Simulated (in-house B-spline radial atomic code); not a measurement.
# Ac³⁶⁺: excited configurations in jj coupling

Wanted: excitation energies of Ac³⁶⁺ as differences of total energies (ΔSCF).

Method: Dirac-Hartree-Fock, average of configuration, Fermi nucleus, basis-set limit. Code: in-house B-spline radial atomic code version 1.

## Step 1: What is computed

```
element       : actinium (Z = 89)
charge        : +36
electrons     : 53
configuration : 1s2 2s2 2p6 3s2 3p6 3d10 4s2 4p6 4d10 4f-6 4f+1
Hamiltonian   : Dirac-Coulomb
nucleus       : Fermi, rms radius 5.670 fm
```

In configurations, a minus sign after the shell means j = l − 1/2 and a plus sign j = l + 1/2; the count of electrons follows.

Settings, as recorded:

```ini
Z = 89
electrons = 53.0
configuration = 1s2 2s2 2p6 3s2 3p6 3d10 4s2 4p6 4d10 4f-6 4f+1
hamiltonian = dirac
method = hf
spin_polarised = False
nucleus = fermi
rms_radius = 5.669742287528599
mass_number = 227
atomic_mass = 227.027750594
speed_of_light = 137.035999084
```

The reference is known from an earlier run: -25060.938156 hartree in all. Up to eight levels, counted from the top:

```csv
orbital,occupation,energy (eV),<r> (bohr)
3d5/2,6,-4561.71,0.1453
4s1/2,2,-2503.76,0.3270
4p1/2,2,-2354.11,0.3244
4p3/2,4,-2131.10,0.3537
4d3/2,4,-1893.89,0.3457
4d5/2,6,-1834.59,0.3554
4f5/2,6,-1541.14,0.3313
4f7/2,1,-1523.18,0.3357
```

## Step 2: Configuration 1s2 2s2 2p6 3s2 3p6 3d10 4s2 4p6 4d10 4f+7

The settings differ from step 1 so:

```diff
@@ -2,3 +2,3 @@
 electrons = 53.0
-configuration = 1s2 2s2 2p6 3s2 3p6 3d10 4s2 4p6 4d10 4f-6 4f+1
+configuration = 1s2 2s2 2p6 3s2 3p6 3d10 4s2 4p6 4d10 4f+7
 hamiltonian = dirac
```

Results of the run (chosen fields of its result record, rounded):

```text
{
  "status": "converged",
  "iterations": 8,
  "energy [hartree]": {"total": -25058.4922939, "kinetic": 30245.6193231, "nuclear": -61600.769691, "coulomb": 6683.6174796, "exact_exchange": -386.959405623},
  "breit [hartree]": {"gaunt": 36.7702, "retardation": -3.870238, "frequency_dependence": -0.8501762},
  "qed [hartree]": {"self_energy": 29.35601, "uehling": -6.96791, "wichmann_kroll": 0.3566697},
  "recoil [hartree]": 0.03561297,
  "total_with_corrections [hartree]": -25003.6621262,
  "orbitals [hartree, bohr; first row names the columns]": [
    ["name", "occ", "eps", "<r>"],
    ["1s1/2", 2.0, -4000.1161, 0.014332],
    ["2s1/2", 2.0, -783.99387, 0.059421],
    ["2p1/2", 2.0, -755.93091, 0.048386],
    ["2p3/2", 4.0, -636.31965, 0.058164],
    ["3s1/2", 2.0, -234.13523, 0.15393],
    ["3p1/2", 2.0, -221.36216, 0.14491],
    ["3p3/2", 4.0, -193.75556, 0.1623],
    ["3d3/2", 4.0, -173.42174, 0.14007],
    ["3d5/2", 6.0, -168.16862, 0.1456],
    ["4s1/2", 2.0, -92.07519, 0.32683],
    ["4p1/2", 2.0, -86.147991, 0.32449],
    ["4p3/2", 4.0, -78.557597, 0.35327],
    ["4d3/2", 4.0, -68.878758, 0.34672],
    ["4d5/2", 6.0, -67.976378, 0.35432],
    ["4f7/2", 7.0, -56.244018, 0.33485]
  ],
  "sum_r [bohr^k]": {"-1": 692.2539, "1": 11.73015, "2": 3.85306},
  "energy_minus_base [hartree]": 2.44586215,
  "energy_minus_base_with_corrections [hartree]": 2.37514743
}
```

It took 0.37 s on 1 thread, shared host.

energy_minus_base is the energy less that of the reference run.

## Step 3: Run with 1s2 2s2 2p6 3s2 3p6 3d10 4s2 4p6 4d10 4f-4 4f+3

The settings differ from step 2 so:

```diff
@@ -2,3 +2,3 @@
 electrons = 53.0
-configuration = 1s2 2s2 2p6 3s2 3p6 3d10 4s2 4p6 4d10 4f+7
+configuration = 1s2 2s2 2p6 3s2 3p6 3d10 4s2 4p6 4d10 4f-4 4f+3
 hamiltonian = dirac
```

From the record:

```text
{
  "status": "converged",
  "iterations": 8,
  "energy [hartree]": {"total": -25059.8002684, "kinetic": 30249.9905643, "nuclear": -61610.6043378, "coulomb": 6683.77421373, "exact_exchange": -382.960708689},
  "breit [hartree]": {"gaunt": 36.80751, "retardation": -3.870143, "frequency_dependence": -0.849417},
  "qed [hartree]": {"self_energy": 29.34988, "uehling": -6.967802, "wichmann_kroll": 0.3566641},
  "recoil [hartree]": 0.03560762,
  "total_with_corrections [hartree]": -25004.9379683,
  "orbitals [hartree, bohr; first row names the columns]": [
    ["name", "occ", "eps", "<r>"],
    ["1s1/2", 2.0, -4000.0027, 0.014332],
    ["2s1/2", 2.0, -783.87418, 0.059421],
    ["2p1/2", 2.0, -755.81854, 0.048387],
    ["2p3/2", 4.0, -636.19433, 0.058162],
    ["3s1/2", 2.0, -234.03771, 0.15395],
    ["3p1/2", 2.0, -221.4507, 0.14503],
    ["3p3/2", 4.0, -193.54696, 0.16225],
    ["3d3/2", 4.0, -173.6681, 0.1404],
    ["3d5/2", 6.0, -167.82271, 0.14541],
    ["4s1/2", 2.0, -92.036588, 0.32691],
    ["4p1/2", 2.0, -86.394776, 0.3244],
    ["4p3/2", 4.0, -78.400331, 0.35353],
    ["4d3/2", 4.0, -69.362933, 0.34606],
    ["4d5/2", 6.0, -67.609101, 0.35505],
    ["4f5/2", 4.0, -56.566853, 0.33135],
    ["4f7/2", 3.0, -56.069183, 0.33538]
  ],
  "sum_r [bohr^k]": {"-1": 692.3644, "1": 11.72075, "2": 3.846644},
  "energy_minus_base [hartree]": 1.13788762,
  "energy_minus_base_with_corrections [hartree]": 1.09930525
}
```

It took 0.45 s on 1 thread, shared host.

## Step 4: Configuration 1s2 2s2 2p6 3s2 3p6 3d10 4s2 4p6 4d10 4f-5 4f+2

The settings differ from step 3 so:

```diff
@@ -2,3 +2,3 @@
 electrons = 53.0
-configuration = 1s2 2s2 2p6 3s2 3p6 3d10 4s2 4p6 4d10 4f-4 4f+3
+configuration = 1s2 2s2 2p6 3s2 3p6 3d10 4s2 4p6 4d10 4f-5 4f+2
 hamiltonian = dirac
```

From the record:

```text
{
  "status": "converged",
  "iterations": 9,
  "energy [hartree]": {"total": -25060.3289212, "kinetic": 30251.2808101, "nuclear": -61613.4386925, "coulomb": 6686.32794119, "exact_exchange": -384.498979986},
  "breit [hartree]": {"gaunt": 36.82625, "retardation": -3.870134, "frequency_dependence": -0.8492287},
  "qed [hartree]": {"self_energy": 29.34833, "uehling": -6.967773, "wichmann_kroll": 0.3566626},
  "recoil [hartree]": 0.03560619,
  "total_with_corrections [hartree]": -25005.449201,
  "orbitals [hartree, bohr; first row names the columns]": [
    ["name", "occ", "eps", "<r>"],
    ["1s1/2", 2.0, -3999.97, 0.014332],
    ["2s1/2", 2.0, -783.83972, 0.059421],
    ["2p1/2", 2.0, -755.78595, 0.048387],
    ["2p3/2", 4.0, -636.15847, 0.058162],
    ["3s1/2", 2.0, -234.00891, 0.15395],
    ["3p1/2", 2.0, -221.46837, 0.14506],
    ["3p3/2", 4.0, -193.49057, 0.16224],
    ["3d3/2", 4.0, -173.72543, 0.14048],
    ["3d5/2", 6.0, -167.73208, 0.14536],
    ["4s1/2", 2.0, -92.024482, 0.32694],
    ["4p1/2", 2.0, -86.45395, 0.32438],
    ["4p3/2", 4.0, -78.358814, 0.3536],
    ["4d3/2", 4.0, -69.481492, 0.3459],
    ["4d5/2", 6.0, -67.515004, 0.35524],
    ["4f5/2", 5.0, -56.601916, 0.33132],
    ["4f7/2", 2.0, -56.022979, 0.33552]
  ],
  "sum_r [bohr^k]": {"-1": 692.3962, "1": 11.71776, "2": 3.844483},
  "energy_minus_base [hartree]": 0.609234835,
  "energy_minus_base_with_corrections [hartree]": 0.588072631
}
```

Run time: 0.48 s. Hardware: 1 thread, shared host.

## Step 5: Configuration 1s2 2s2 2p6 3s2 3p6 3d10 4s2 4p6 4d10 4f-1 4f+6

The settings differ from step 4 so:

```diff
@@ -2,3 +2,3 @@
 electrons = 53.0
-configuration = 1s2 2s2 2p6 3s2 3p6 3d10 4s2 4p6 4d10 4f-5 4f+2
+configuration = 1s2 2s2 2p6 3s2 3p6 3d10 4s2 4p6 4d10 4f-1 4f+6
 hamiltonian = dirac
```

From the record:

```text
{
  "status": "converged",
  "iterations": 8,
  "energy [hartree]": {"total": -25058.6982204, "kinetic": 30246.5934288, "nuclear": -61603.0027507, "coulomb": 6682.14750334, "exact_exchange": -384.436401841},
  "breit [hartree]": {"gaunt": 36.77387, "retardation": -3.870206, "frequency_dependence": -0.8499856},
  "qed [hartree]": {"self_energy": 29.35449, "uehling": -6.967885, "wichmann_kroll": 0.3566684},
  "recoil [hartree]": 0.03561168,
  "total_with_corrections [hartree]": -25003.8656621,
  "orbitals [hartree, bohr; first row names the columns]": [
    ["name", "occ", "eps", "<r>"],
    ["1s1/2", 2.0, -4000.0903, 0.014332],
    ["2s1/2", 2.0, -783.96667, 0.059421],
    ["2p1/2", 2.0, -755.90552, 0.048386],
    ["2p3/2", 4.0, -636.29104, 0.058163],
    ["3s1/2", 2.0, -234.1135, 0.15393],
    ["3p1/2", 2.0, -221.38696, 0.14494],
    ["3p3/2", 4.0, -193.70596, 0.16229],
    ["3d3/2", 4.0, -173.48586, 0.14015],
    ["3d5/2", 6.0, -168.08465, 0.14556],
    ["4s1/2", 2.0, -92.067012, 0.32685],
    ["4p1/2", 2.0, -86.211198, 0.32446],
    ["4p3/2", 4.0, -78.5196, 0.35333],
    ["4d3/2", 4.0, -69.00129, 0.34655],
    ["4d5/2", 6.0, -67.885925, 0.3545],
    ["4f5/2", 1.0, -56.45544, 0.33146],
    ["4f7/2", 6.0, -56.201809, 0.33497]
  ],
  "sum_r [bohr^k]": {"-1": 692.279, "1": 11.72819, "2": 3.85179},
  "energy_minus_base [hartree]": 2.23993564,
  "energy_minus_base_with_corrections [hartree]": 2.17161151
}
```

Wall time 0.45 s (1 thread, shared host).

## Step 6: All configurations in order

| net move | configuration | energy above the reference (eV) | with Breit, QED, recoil (eV) | largest <r> (bohr) |
| --- | --- | --- | --- | --- |
| 4f5/2 → 4f7/2 | 1s2 2s2 2p6 3s2 3p6 3d10 4s2 4p6 4d10 4f-5 4f+2 | 16.578 | 16.002 | 0.355 |
| 2×4f5/2 → 2×4f7/2 | 1s2 2s2 2p6 3s2 3p6 3d10 4s2 4p6 4d10 4f-4 4f+3 | 30.963 | 29.914 | 0.355 |
| 5×4f5/2 → 5×4f7/2 | 1s2 2s2 2p6 3s2 3p6 3d10 4s2 4p6 4d10 4f-1 4f+6 | 60.952 | 59.093 | 0.354 |
| 6×4f5/2 → 6×4f7/2 | 1s2 2s2 2p6 3s2 3p6 3d10 4s2 4p6 4d10 4f+7 | 66.555 | 64.631 | 0.354 |

What this shows: The lowest of them is 4f5/2 → 4f7/2 at 16.578 eV and the highest 6×4f5/2 → 6×4f7/2 at 66.555 eV. These are averages over configurations, without correlation, not spectroscopic levels.
